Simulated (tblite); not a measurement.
# C5H12AlNSi: the cost of one run

Programs: tblite 0.8.0 and PySCF 2.14.0, with density-fitted response routines of our own. Each step states its level of theory. These are calculated values for one molecule in the gas phase, unless marked as measured. Atoms are numbered from 0 throughout.

**1. The starting structure**

20 atoms, charge 0, multiplicity 1; geometry from: force field or distance geometry start.

Bonds of the start (Å): Si0–C1 1.85, C1–C2 1.30, C2–C3 1.50, C3–C4 1.52, C4–N5 1.48, N5–Al6 1.94, Al6–C7 2.02, C7–C2 1.52, Si0–H8 1.45, Si0–H9 1.48, Si0–H10 1.46, C1–H11 1.09, C3–H12 1.12, C3–H13 1.11, C4–H14 1.11, C4–H15 1.11, N5–H16 1.04, Al6–H17 1.62, C7–H18 1.09, C7–H19 1.12.

**2. Optimising the geometry with GFN2-xTB**

Job settings and geometry (Å):

```
{"job": {"kind": "relax", "xc": "GFN2-xTB", "basis": "xTB"}, "charge": 0, "multiplicity": 1}
Si     2.782900     0.061300     0.102200
C      1.341600     1.152800    -0.310300
C      0.186200     0.615400    -0.570800
C     -0.080300    -0.858300    -0.587600
C     -0.802100    -1.379000     0.645000
N     -2.272200    -1.270400     0.499600
Al    -2.499500     0.635400     0.212600
C     -1.033900     1.460300    -0.910400
H      3.105900    -0.900000    -0.938000
H      2.564400    -0.642800     1.385300
H      3.912600     0.960800     0.327800
H      1.464100     2.230900    -0.311900
H      0.868700    -1.431500    -0.749900
H     -0.747700    -1.040700    -1.461300
H     -0.606700    -2.460800     0.813200
H     -0.531900    -0.769900     1.535900
H     -2.744400    -1.564100     1.384100
H     -2.749300     1.452000     1.586500
H     -0.919700     2.512900    -0.666100
H     -1.243800     1.246300    -1.989200
```

Launch:

```console
> OMP_NUM_THREADS=1 python probes_run.py task.json out
```

This one command runs all jobs of the session in turn.

**Question.** How long does this first job take on 1 thread of Arm Neoverse N1, shared host, and how much memory does it need?

About 2.2 s, with a peak of 0.18 GiB.
